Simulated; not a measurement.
# Sc: candidate structures, part 2 of 2

Which of 2 starting structures gives the lowest energy for Sc? Each is relaxed alike.

DFT PBE, scalar-relativistic, plane waves, PAW. Earlier steps stand in the parts before.

## 6. Full relaxation (candidate B)

Input file input.yaml:

```yaml
crystal:
  lattice:
    - [0.0, 3.057245911, 3.057245911]
    - [3.057245911, 0.0, 3.057245911]
    - [3.057245911, 3.057245911, 0.0]
  atoms:
    - { symbol: Sc, position: [0.5, 0.5, 0.5] }
    - { symbol: Sc, position: [0.75, 0.75, 0.75] }
basis:
  ecutwfc: 420
kpoints:
  mp_grid: { grid: [16, 16, 16] }
hamiltonian:
  xc: pbe
scf:
  occupations: { method: gaussian, width: 0.1 }
output:
  forces: true
  stress: true
  eigenvalues: true
relax:
  adjacent_minimum: "off"
  f_tol: 0.01
  max_steps: 80
  cell: { stress_tol: 0.05 }
```

The log of the run:

```text
Warning: RAYON_NUM_THREADS=1 ignored (pool sized by the plan → 1); use --threads N
Engine: dft, aarch64-unknown-linux-gnu
Pseudopotentials: kind: paw
Pseudopotential: Sc, paw, valence charge 11, recommended cutoff 420 eV (normal), Sc.paw
Functional definition: PBE
  parameter kappa = 0.804
  parameter beta = 0.06672455060314922
  exchange = pbe_x(kappa = kappa, mu = beta*pi^2/3)
  correlation = pbe_c(beta = beta)
Crystal: 2 atoms, lattice volume = 57.151 Å³
Basis set: ecut = 420 eV, 1139 PW (Γ), exchange–correlation on 60×60×60 points (8 copies of the dense FFT grid, shifted against one another)
Bands: 15, of which v1, the nominal top of the filled ones, is band 11 counted from 1 (10 counted from 0)
Symmetry: 48 space group operations
Space group: Fd-3m (ITA 227), of the structure as read, at distance tolerance 3.9e-5 Å
k-points: 145 of 4096
Non-local potential: Sc, projectors of the file, l = 0: 3, l = 1: 2, l = 2: 3, l = 3: 1
PAW form: soft (Blöchl's): semilocal exchange-correlation on the pseudo side does not see the compensation charge
PAW one-centre angular grid: Sc, 590 points (default); XC on 64 Gauss nodes
Initial density: superposition of atomic densities (neutral atoms: chi_scale 0, normalization atom), corrected by the library's trained network
Initial wavefunctions: pseudopotential atomic-orbital guess
Functional: x = pbe(κ = 0.804, μ = 0.2195149727645171), c = pbe(β = 0.06672455060314922)
SCF iter   1: F=—  HF=-4267.561674 eV  |F-HF|=—  |Δ(HF+E_count)|=         —  Δρ=5.33e-3  dr2=1.29e-2  ethr=1.77e-3  ⟨swp⟩=3.9  Hψ=8570  notcnv=0
preconditioner: auto → Kerker (q_TF=auto, 2.327 Å⁻¹)  [metal: Δε(μ)=0.006 eV  Ē_g=1.785 eV  σ=0.100 eV  W_gap=0.03  n_scr=14 (ndim 8)  ℏωp=12.0 eV  f_vac=0.000  D(μ)=4.10/eV (n_scr^D=58)]
SCF iter   2: F=—  HF=-4267.562527 eV  |F-HF|=—  |Δ(HF+E_count)|=   8.53e-4  Δρ=3.16e-3  dr2=4.58e-3  ethr=5.88e-5  ⟨swp⟩=1.1  Hψ=3348  notcnv=0
SCF iter   3: F=—  HF=-4267.563517 eV  |F-HF|=—  |Δ(HF+E_count)|=   9.89e-4  Δρ=6.29e-4  dr2=3.44e-4  ethr=2.08e-5  ⟨swp⟩=1.9  Hψ=2520  notcnv=0
SCF iter   4: F=—  HF=-4267.563525 eV  |F-HF|=—  |Δ(HF+E_count)|=   7.86e-6  Δρ=1.80e-4  dr2=2.36e-5  ethr=1.56e-6  ⟨swp⟩=2.0  Hψ=2536  notcnv=0
SCF iter   5: F=—  HF=-4267.563527 eV  |F-HF|=—  |Δ(HF+E_count)|=   2.69e-6  Δρ=4.76e-5  dr2=1.13e-6  ethr=1.07e-7  ⟨swp⟩=1.7  Hψ=2485  notcnv=0
SCF iter   6: F=-4267.563528 eV  HF=-4267.563528 eV  |F-HF|=6.01e-9  |Δ(HF+E_count)|=   6.99e-7  Δρ=9.08e-6  dr2=3.93e-8  ethr=4.55e-10  ⟨swp⟩=2.4  Hψ=7154  notcnv=0
SCF 1 converged in 6 iterations: F = -4267.563528 eV  dr2 = 3.93e-8
relax step   1: F+E_penalty+E_count = -4267.56352792 eV  Δ(F+E_penalty+E_count) = +0.000e0 eV  max|allowed force component| = 2.776e-17 eV/Å  Δτ_max = 0.0000 Å  P = +2.869 GPa  Ω = 57.151 Å³  (6 SCF iters, dr2 threshold 1.00e-7 eV, accepted)
Crystal: 2 atoms, lattice volume = 61.459 Å³
Basis set: ecut = 420 eV, 1243 PW (Γ), exchange–correlation on 60×60×60 points (8 copies of the dense FFT grid, shifted against one another)
Initial density: handed on by an earlier stage of this run
Initial wavefunctions: those handed on with the density
iter 1 solved again at ethr=2.56e-5 eV; its pass at ethr=3.10e-3 eV (dr2=5.63e-3 eV) is discarded
SCF iter   1: F=—  HF=-4267.622075 eV  |F-HF|=—  |Δ(HF+E_count)|=         —  Δρ=2.35e-3  dr2=5.55e-3  ethr=2.56e-5  ⟨swp⟩=1.0  Hψ=14699  notcnv=0
preconditioner: auto → Kerker (q_TF=auto, 2.299 Å⁻¹)  [metal: Δε(μ)=0.005 eV  Ē_g=1.674 eV  σ=0.100 eV  W_gap=0.03  n_scr=14 (ndim 8)  ℏωp=11.6 eV  f_vac=0.000  D(μ)=4.20/eV (n_scr^D=58)]
SCF iter   2: F=—  HF=-4267.621623 eV  |F-HF|=—  |Δ(HF+E_count)|=   4.51e-4  Δρ=1.42e-3  dr2=2.16e-3  ethr=2.52e-5  ⟨swp⟩=1.0  Hψ=2176  notcnv=0
SCF iter   3: F=—  HF=-4267.621255 eV  |F-HF|=—  |Δ(HF+E_count)|=   3.68e-4  Δρ=2.47e-4  dr2=6.62e-5  ethr=9.83e-6  ⟨swp⟩=2.0  Hψ=2629  notcnv=0
SCF iter   4: F=—  HF=-4267.621261 eV  |F-HF|=—  |Δ(HF+E_count)|=   5.84e-6  Δρ=7.32e-5  dr2=4.03e-6  ethr=3.01e-7  ⟨swp⟩=2.0  Hψ=2562  notcnv=0
SCF iter   5: F=—  HF=-4267.621262 eV  |F-HF|=—  |Δ(HF+E_count)|=   1.22e-6  Δρ=1.96e-5  dr2=2.68e-7  ethr=1.83e-8  ⟨swp⟩=2.5  Hψ=3728  notcnv=0
SCF iter   6: F=-4267.621262 eV  HF=-4267.621262 eV  |F-HF|=5.54e-9  |Δ(HF+E_count)|=   1.07e-7  Δρ=3.59e-6  dr2=5.62e-9  ethr=9.09e-10  ⟨swp⟩=5.1  Hψ=9188  notcnv=0
SCF 2 converged in 6 iterations: F = -4267.621262 eV  dr2 = 5.62e-9
relax step   2: F+E_penalty+E_count = -4267.62126197 eV  Δ(F+E_penalty+E_count) = -5.773e-2 eV  max|allowed force component| = 1.295e-16 eV/Å  Δτ_max = 0.0000 Å  P = +1.436 GPa  Ω = 61.459 Å³  energy of the carried Pulay correction = -5.561e-4 eV  (6 SCF iters, dr2 threshold 2.00e-7 eV, accepted)
Crystal: 2 atoms, lattice volume = 66.475 Å³
Basis set: ecut = 420 eV, 1291 PW (Γ), exchange–correlation on 60×60×60 points (8 copies of the dense FFT grid, shifted against one another)
iter 1 solved again at ethr=2.49e-5 eV; its pass at ethr=3.10e-3 eV (dr2=5.48e-3 eV) is discarded
SCF iter   1: F=—  HF=-4267.644871 eV  |F-HF|=—  |Δ(HF+E_count)|=         —  Δρ=2.32e-3  dr2=5.40e-3  ethr=2.49e-5  ⟨swp⟩=1.0  Hψ=14766  notcnv=0
preconditioner: auto → Kerker (q_TF=auto, 2.269 Å⁻¹)  [metal: Δε(μ)=0.003 eV  Ē_g=1.565 eV  σ=0.100 eV  W_gap=0.02  n_scr=14 (ndim 8)  ℏωp=11.2 eV  f_vac=0.000  D(μ)=5.11/eV (n_scr^D=58)]
SCF iter   2: F=—  HF=-4267.644540 eV  |F-HF|=—  |Δ(HF+E_count)|=   3.30e-4  Δρ=1.41e-3  dr2=2.10e-3  ethr=2.45e-5  ⟨swp⟩=1.0  Hψ=2175  notcnv=0
SCF iter   3: F=—  HF=-4267.644295 eV  |F-HF|=—  |Δ(HF+E_count)|=   2.46e-4  Δρ=2.37e-4  dr2=5.68e-5  ethr=9.55e-6  ⟨swp⟩=2.0  Hψ=2633  notcnv=0
SCF iter   4: F=—  HF=-4267.644310 eV  |F-HF|=—  |Δ(HF+E_count)|=   1.49e-5  Δρ=6.66e-5  dr2=3.72e-6  ethr=2.58e-7  ⟨swp⟩=2.0  Hψ=2604  notcnv=0
SCF iter   5: F=—  HF=-4267.644311 eV  |F-HF|=—  |Δ(HF+E_count)|=   1.41e-6  Δρ=1.88e-5  dr2=2.94e-7  ethr=1.69e-8  ⟨swp⟩=2.6  Hψ=3345  notcnv=0
SCF iter   6: F=-4267.644311 eV  HF=-4267.644311 eV  |F-HF|=8.11e-9  |Δ(HF+E_count)|=   1.09e-7  Δρ=4.06e-6  dr2=7.34e-9  ethr=9.09e-10  ⟨swp⟩=5.1  Hψ=9082  notcnv=0
SCF 3 converged in 6 iterations: F = -4267.644311 eV  dr2 = 7.34e-9
relax step   3: F+E_penalty+E_count = -4267.64431112 eV  Δ(F+E_penalty+E_count) = -2.305e-2 eV  max|allowed force component| = 9.483e-17 eV/Å  Δτ_max = 0.0000 Å  P = +0.231 GPa  Ω = 66.475 Å³  energy of the carried Pulay correction = -1.127e-3 eV  (6 SCF iters, dr2 threshold 2.00e-7 eV, accepted)
Crystal: 2 atoms, lattice volume = 67.533 Å³
Basis set: ecut = 420 eV, 1363 PW (Γ), exchange–correlation on 60×60×60 points (8 copies of the dense FFT grid, shifted against one another)
iter 1 solved again at ethr=1.16e-6 eV; its pass at ethr=3.10e-3 eV (dr2=2.55e-4 eV) is discarded
SCF iter   1: F=—  HF=-4267.645249 eV  |F-HF|=—  |Δ(HF+E_count)|=         —  Δρ=5.48e-4  dr2=2.36e-4  ethr=1.16e-6  ⟨swp⟩=1.3  Hψ=14408  notcnv=0
preconditioner: auto → Kerker (q_TF=auto, 2.263 Å⁻¹)  [metal: Δε(μ)=0.005 eV  Ē_g=1.526 eV  σ=0.100 eV  W_gap=0.03  n_scr=14 (ndim 8)  ℏωp=11.1 eV  f_vac=0.000  D(μ)=5.33/eV (n_scr^D=58)]
SCF iter   2: F=—  HF=-4267.645241 eV  |F-HF|=—  |Δ(HF+E_count)|=   7.87e-6  Δρ=3.31e-4  dr2=8.41e-5  ethr=1.07e-6  ⟨swp⟩=1.0  Hψ=2175  notcnv=0
SCF iter   3: F=—  HF=-4267.645242 eV  |F-HF|=—  |Δ(HF+E_count)|=   1.40e-7  Δρ=5.34e-5  dr2=1.64e-6  ethr=3.82e-7  ⟨swp⟩=2.0  Hψ=2636  notcnv=0
iter 4 did not close the SCF: its close was put off for the readings that it lacked (scf_convergence_deferred on its scf_iter line)
SCF iter   4: F=-4267.645243 eV  HF=-4267.645243 eV  |F-HF|=4.96e-8  |Δ(HF+E_count)|=   1.13e-6  Δρ=1.27e-5  dr2=1.10e-7  ethr=7.44e-9  ⟨swp⟩=2.4  Hψ=3122  notcnv=0
iter 5 did not close the SCF: its close was put off for the readings that it lacked (scf_convergence_deferred on its scf_iter line)
SCF iter   5: F=-4267.645243 eV  HF=-4267.645243 eV  |F-HF|=1.44e-9  |Δ(HF+E_count)|=   6.15e-8  Δρ=3.35e-6  dr2=9.45e-9  ethr=5.01e-10  ⟨swp⟩=2.5  Hψ=3208  notcnv=0
SCF iter   6: F=-4267.645243 eV  HF=-4267.645243 eV  |F-HF|=3.85e-10  |Δ(HF+E_count)|=   3.78e-9  Δρ=9.08e-7  dr2=5.28e-10  ethr=4.29e-11  ⟨swp⟩=2.0  Hψ=5789  notcnv=0
SCF 4 converged in 6 iterations: F = -4267.645243 eV  dr2 = 5.28e-10
relax step   4: F+E_penalty+E_count = -4267.64524270 eV  Δ(F+E_penalty+E_count) = -9.316e-4 eV  max|allowed force component| = 1.110e-16 eV/Å  Δτ_max = 0.0000 Å  P = +0.087 GPa  Ω = 67.533 Å³  energy of the carried Pulay correction = -1.238e-3 eV  (6 SCF iters, dr2 threshold 1.34e-7 eV, accepted)
Crystal: 2 atoms, lattice volume = 68.091 Å³
iter 1 solved again at ethr=3.77e-7 eV; its pass at ethr=3.10e-3 eV (dr2=8.29e-5 eV) is discarded
SCF iter   1: F=—  HF=-4267.645365 eV  |F-HF|=—  |Δ(HF+E_count)|=         —  Δρ=2.87e-4  dr2=6.32e-5  ethr=3.77e-7  ⟨swp⟩=2.0  Hψ=14385  notcnv=0
preconditioner: auto → Kerker (q_TF=auto, 2.260 Å⁻¹)  [metal: Δε(μ)=0.001 eV  Ē_g=1.517 eV  σ=0.100 eV  W_gap=0.01  n_scr=14 (ndim 8)  ℏωp=11.0 eV  f_vac=0.000  D(μ)=5.41/eV (n_scr^D=58)]
SCF iter   2: F=—  HF=-4267.645364 eV  |F-HF|=—  |Δ(HF+E_count)|=   8.10e-7  Δρ=1.73e-4  dr2=2.24e-5  ethr=2.87e-7  ⟨swp⟩=1.0  Hψ=2175  notcnv=0
SCF iter   3: F=—  HF=-4267.645364 eV  |F-HF|=—  |Δ(HF+E_count)|=   7.93e-8  Δρ=2.81e-5  dr2=4.04e-7  ethr=1.02e-7  ⟨swp⟩=2.0  Hψ=2638  notcnv=0
SCF iter   4: F=—  HF=-4267.645364 eV  |F-HF|=—  |Δ(HF+E_count)|=   3.82e-7  Δρ=6.44e-6  dr2=2.68e-8  ethr=1.83e-9  ⟨swp⟩=2.8  Hψ=3602  notcnv=0
iter 5 did not close the SCF: its close was put off for the readings that it lacked (scf_convergence_deferred on its scf_iter line)
SCF iter   5: F=-4267.645364 eV  HF=-4267.645364 eV  |F-HF|=3.18e-10  |Δ(HF+E_count)|=   1.67e-8  Δρ=1.71e-6  dr2=2.23e-9  ethr=1.22e-10  ⟨swp⟩=2.2  Hψ=2869  notcnv=0
SCF iter   6: F=-4267.645364 eV  HF=-4267.645364 eV  |F-HF|=9.28e-11  |Δ(HF+E_count)|=  8.99e-10  Δρ=5.00e-7  dr2=1.67e-10  ethr=1.01e-11  ⟨swp⟩=1.8  Hψ=6590  notcnv=0
SCF 5 converged in 6 iterations: F = -4267.645364 eV  dr2 = 1.67e-10
relax step   5: F+E_penalty+E_count = -4267.64536357 eV  Δ(F+E_penalty+E_count) = -1.209e-4 eV  max|allowed force component| = 9.252e-17 eV/Å  Δτ_max = 0.0000 Å  P = +0.016 GPa  Ω = 68.091 Å³  energy of the carried Pulay correction = -1.296e-3 eV  (6 SCF iters, dr2 threshold 1.90e-8 eV, accepted)
Basis set: ecut = 420 eV, 1363 PW (Γ), exchange–correlation on 64×64×64 points (8 copies of the dense FFT grid, shifted against one another)
Initial wavefunctions: pseudopotential atomic-orbital guess (no wavefunctions were taken with the density)
iter 1 solved again at ethr=5.23e-8 eV; its pass at ethr=3.10e-3 eV (dr2=1.15e-5 eV) is discarded
SCF iter   1: F=—  HF=-4267.646271 eV  |F-HF|=—  |Δ(HF+E_count)|=         —  Δρ=1.78e-4  dr2=2.88e-6  ethr=5.23e-8  ⟨swp⟩=3.0  Hψ=14821  notcnv=0
preconditioner: auto → Kerker (q_TF=auto, 2.260 Å⁻¹)  [metal: Δε(μ)=0.000 eV  Ē_g=1.516 eV  σ=0.100 eV  W_gap=0.00  n_scr=14 (ndim 8)  ℏωp=11.0 eV  f_vac=0.000  D(μ)=5.42/eV (n_scr^D=58)]
SCF iter   2: F=—  HF=-4267.646269 eV  |F-HF|=—  |Δ(HF+E_count)|=   1.57e-6  Δρ=9.34e-5  dr2=7.78e-7  ethr=1.31e-8  ⟨swp⟩=1.2  Hψ=2407  notcnv=0
SCF iter   3: F=—  HF=-4267.646270 eV  |F-HF|=—  |Δ(HF+E_count)|=   8.68e-7  Δρ=5.29e-6  dr2=2.85e-9  ethr=3.54e-9  ⟨swp⟩=2.0  Hψ=3704  notcnv=0
SCF iter   4: F=—  HF=-4267.646270 eV  |F-HF|=—  |Δ(HF+E_count)|=   2.97e-9  Δρ=2.35e-7  dr2=1.67e-11  ethr=1.30e-11  ⟨swp⟩=2.8  Hψ=3713  notcnv=0
iter 5 did not close the SCF: its close was put off for the readings that it lacked (scf_convergence_deferred on its scf_iter line)
SCF iter   5: F=-4267.646270 eV  HF=-4267.646270 eV  |F-HF|=9.09e-13  |Δ(HF+E_count)|=  1.30e-10  Δρ=5.98e-8  dr2=2.19e-12  ethr=1.00e-12  ⟨swp⟩=1.0  Hψ=2175  notcnv=0
SCF iter   6: F=-4267.646270 eV  HF=-4267.646270 eV  |F-HF|=9.09e-13  |Δ(HF+E_count)|=  1.82e-12  Δρ=1.42e-8  dr2=2.14e-13  ethr=1.00e-12  ⟨swp⟩=3.0  Hψ=8186  notcnv=0
SCF 6 converged in 6 iterations: F = -4267.646270 eV  dr2 = 2.14e-13
relax step   6: F+E_penalty+E_count = -4267.64626988 eV  Δ(F+E_penalty+E_count) = -9.063e-4 eV  max|allowed force component| = 1.434e-16 eV/Å  Δτ_max = 0.0000 Å  P = +0.006 GPa  Ω = 68.091 Å³  stress off target by 6.47e-3 GPa  SCF on the basis re-selected at this cell (its energy is not comparable with the rows above)  (6 SCF iters)
basis re-selected at this cell: Δ(F+E_penalty+E_count) = -9.063e-4 eV, ΔP = -0.009 GPa vs the last step (what re-selecting the basis moved, of the pressure what is left beyond the Pulay correction that the steps carried, after the strain that the cell walked since its last selection, with what the two solves' SCF thresholds leave and, on support functions, any second-order correction that the steps lacked; it is no measure of the basis error at this ecutwfc). The dense FFT grid was sized anew with the basis: this SCF ran on 32×32×32 points, the steps before it on 30×30×30, so part of this shift can come from that change (see relax.cell in the input reference). This SCF's stress stands 6.47e-3 GPa from its target on what of the cell is left free (relax.cell.stress_tol is 5.00e-2 GPa) and its largest allowed force component is 1.43e-16 eV/Å (relax.f_tol is 1.00e-2 eV/Å): within both
SCF converged after 6 iterations
Free energy (F): -4267.646270 eV
Harris-Foulkes:  -4267.646270 eV  (|F-HF|=9.09e-13)
Internal energy: -4267.619181 eV  (E = F + TS)
E sigma→0 (E₀):  -4267.632725 eV
Entropy (-TS):   -0.027089 eV (-13.545 meV/atom)
Fermi energy:    5.850137 eV
--- Per-component energies (eV) ---
  E_band       = -418.812935
  E_kinetic    = 520.111791
  E_local      = -2166.488324  (includes V_loc(G=0)·N_el)
  E_nonlocal   = 173.525383
  E_hartree    = 772.054491
  E_xc         = -205.517207
  E_vxc        = -254.144905  (∫ρ·V_xc dr)
  E_paw        = -1913.364992  (= ΣΔE_a)
  E_vpaw       = -235.925867  (= ΣTr[D̂ρ^β])
  E_aug_tail   = 0.000019  (compensation charges beyond the density's cutoff)
  E_ewald      = -1447.940342
  E_smearing   = -0.027089  (= −TS)
  E_closure    = 0.000000  (closes the sum)
  Σ components = -4267.646270   (vs F -4267.646270, Δ=0.00e0)
--- Forces (eV/Å), atoms counted from 1 ---
  atom   1  Sc    -0.00000000    -0.00000000    -0.00000000
  atom   2  Sc     0.00000000     0.00000000     0.00000000
  max |Σ_I F_I| component: 3.70e-17 eV/Å
--- Stress (GPa, compression-positive) ---
        0.006472       0.000000       0.000000
        0.000000       0.006472      -0.000000
        0.000000      -0.000000       0.006472
  P = ⅓ Tr σ = 0.0065 GPa (0.065 kbar)
--- Band table (eV; the first three rows and the last of 145) ---
  k-point 0: bands = ["-44.0970", "-43.8747", "-22.8652", "-22.8652", "-22.8652", "-22.4629", "-22.4629", "-22.4629", "1.7772", "5.8608", "5.8608", "6.0765", "6.0765", "6.0765", "7.4527"]
  k-point 1: bands = ["-44.0954", "-43.8763", "-22.8671", "-22.8671", "-22.8650", "-22.4634", "-22.4609", "-22.4609", "1.8249", "5.8168", "5.8168", "6.0749", "6.1391", "6.1391", "7.3869"]
  k-point 2: bands = ["-44.0908", "-43.8810", "-22.8725", "-22.8725", "-22.8646", "-22.4649", "-22.4555", "-22.4555", "1.9664", "5.7513", "5.7513", "6.0726", "6.2528", "6.2528", "7.1961"]
  k-point 144: bands = ["-43.9863", "-43.9863", "-22.9592", "-22.9592", "-22.6674", "-22.6674", "-22.3714", "-22.3714", "4.9447", "4.9447", "5.5856", "5.5856", "6.6763", "6.6763", "6.7714"]
--- Relaxed structure (5 steps of the walk, 5 accepted, 1 SCFs on fresh bases) ---
  F+E_penalty+E_count = -4267.64626988 eV   max|allowed force component| = 1.434e-16 eV/Å   (the final SCF, on the basis selected at the relaxed cell)
  cell:  # Å, volume = 68.0913 Å³
    - [-1.006335975821709e-33, 3.241060961870679, 3.241060961870679]
    - [3.241060961870679, -8.916901125084289e-35, 3.241060961870679]
    - [3.241060961870679, 3.241060961870679, -5.09537203289559e-34]
  atoms:
    - { symbol: Sc, position: [0.49999999999999994, 0.49999999999999994, 0.49999999999999994] }
    - { symbol: Sc, position: [0.75, 0.75, 0.75] }
```

Wall time 43 s (1 thread of an Arm CPU, shared host); peak memory 0.42 GiB.

The steps of the relaxation:

```
step  E - E(step 1) (eV/cell)  largest force component (eV/Å)  pressure (GPa)  volume (Å³)
   1                   0.0000                          0.0000            2.87        57.15
   2                  -0.0577                          0.0000            1.44        61.46
   3                  -0.0808                          0.0000            0.23        66.47
   4                  -0.0817                          0.0000            0.09        67.53
   5                  -0.0818                          0.0000            0.02        68.09
   6                  -0.0827                          0.0000            0.01        68.09
```

Step 1 is the start. Step 6 repeats the geometry before it on a plane-wave basis chosen anew for that cell, so its energy need not be comparable with the rows above.

Lengths and angles in the start's conventional setting:

|  | before | after | change |
| --- | --- | --- | --- |
| a (Å) | 6.114 | 6.482 | +6.0 % |
| b (Å) | 6.114 | 6.482 | +6.0 % |
| c (Å) | 6.114 | 6.482 | +6.0 % |
| volume (Å³/atom) | 28.58 | 34.05 | +19.1 % |
| shortest distance (Å) | 2.648 | 2.807 | +6.0 % |
| space group (0.01 Å) | Fd-3m | Fd-3m | same |

Forces and stress were held to the start's 48 operations: a distortion of lower symmetry was not tested.

## 7. Second relaxation, mesh chosen anew (candidate B)

Changes to input.yaml since step 6:

```diff
@@ -2,5 +2,5 @@
   lattice:
-    - [0.0, 3.057245911, 3.057245911]
-    - [3.057245911, 0.0, 3.057245911]
-    - [3.057245911, 3.057245911, 0.0]
+    - [0.0, 3.2410609619, 3.2410609619]
+    - [3.2410609619, 0.0, 3.2410609619]
+    - [3.2410609619, 3.2410609619, 0.0]
   atoms:
@@ -11,3 +11,3 @@
 kpoints:
-  mp_grid: { grid: [16, 16, 16] }
+  mp_grid: { grid: [14, 14, 14] }
 hamiltonian:
```

The log of the run, shortened:

```text
Warning: RAYON_NUM_THREADS=1 ignored (pool sized by the plan → 1); use --threads N
[...]
[... 3 set-up lines as earlier in the session ...]
[...]
Crystal: 2 atoms, lattice volume = 68.091 Å³
Basis set: ecut = 420 eV, 1363 PW (Γ), exchange–correlation on 64×64×64 points (8 copies of the dense FFT grid, shifted against one another)
Bands: 15, of which v1, the nominal top of the filled ones, is band 11 counted from 1 (10 counted from 0)
[... 1 set-up line as earlier in the session ...]
Space group: Fd-3m (ITA 227), of the structure as read, at distance tolerance 4.1e-5 Å
k-points: 104 of 2744
[...]
SCF iter   1: F=—  HF=-4267.645858 eV  |F-HF|=—  |Δ(HF+E_count)|=         —  Δρ=4.61e-3  dr2=1.97e-2  ethr=1.77e-3  ⟨swp⟩=3.9  Hψ=6103  notcnv=0
[...]
  atom   2  Sc    -0.00000000    -0.00000000     0.00000000
[...]
--- Stress (GPa, compression-positive) ---
        0.016655       0.000000      -0.000000
        0.000000       0.016655       0.000000
        0.000000       0.000000       0.016655
  P = ⅓ Tr σ = 0.0167 GPa (0.167 kbar)
--- Band table (eV; the first three rows and the last of 104) ---
  k-point 0: bands = ["-44.0970", "-43.8747", "-22.8652", "-22.8652", "-22.8652", "-22.4629", "-22.4629", "-22.4629", "1.7772", "5.8609", "5.8609", "6.0764", "6.0764", "6.0764", "7.4527"]
[...]
--- Relaxed structure (1 steps of the walk, 1 accepted, 1 SCFs on fresh bases) ---
  F+E_penalty+E_count = -4267.64582213 eV   max|allowed force component| = 2.776e-17 eV/Å   (the final SCF, on the basis selected at the relaxed cell)
  cell:  # Å, volume = 68.0913 Å³
    - [0.0, 3.2410609619, 3.2410609619]
    - [3.2410609619, 0.0, 3.2410609619]
    - [3.2410609619, 3.2410609619, 0.0]
  atoms:
    - { symbol: Sc, position: [0.5000000000000001, 0.5000000000000001, 0.5000000000000001] }
    - { symbol: Sc, position: [0.7500000000000001, 0.7500000000000001, 0.7500000000000001] }
```

It took 15 s on 1 thread of an Arm CPU, shared host; peak memory 0.39 GiB.

The steps of the relaxation:

```
step  E - E(step 1) (eV/cell)  largest force component (eV/Å)  pressure (GPa)  volume (Å³)
   1                   0.0000                          0.0000            0.02        68.09
   2                   0.0000                          0.0000            0.02        68.09
```

Step 1 is the start. Step 2 repeats the geometry before it on a plane-wave basis chosen anew for that cell, so its energy need not be comparable with the rows above.

Lengths and angles in the start's conventional setting:

|  | before | after | change |
| --- | --- | --- | --- |
| a (Å) | 6.482 | 6.482 | 0.0 % |
| b (Å) | 6.482 | 6.482 | 0.0 % |
| c (Å) | 6.482 | 6.482 | 0.0 % |
| volume (Å³/atom) | 34.05 | 34.05 | 0.0 % |
| shortest distance (Å) | 2.807 | 2.807 | 0.0 % |
| space group (0.01 Å) | Fd-3m | Fd-3m | same |

The run keeps the 48 symmetry operations of the start, so it could not have lowered the symmetry.

## 8. Ranking

The summary covers parts 1 to 2.

| candidate | start | space group at the end | atoms | volume (Å³/atom) | energy above the lowest (meV/atom) | gap on the mesh (eV) |
| --- | --- | --- | --- | --- | --- | --- |
| A | beta-tin type (I4_1/amd, No. 141) | I4_1/amd | 2 | 24.70 | 0.0 | 0.00 |
| B | diamond type (Fd-3m, No. 227) | Fd-3m | 2 | 34.05 | 1579.8 | 0.00 |

**Reading.** A (I4_1/amd) is lowest, 1580 meV/atom under B. Other structures, not tried here, may lie lower.
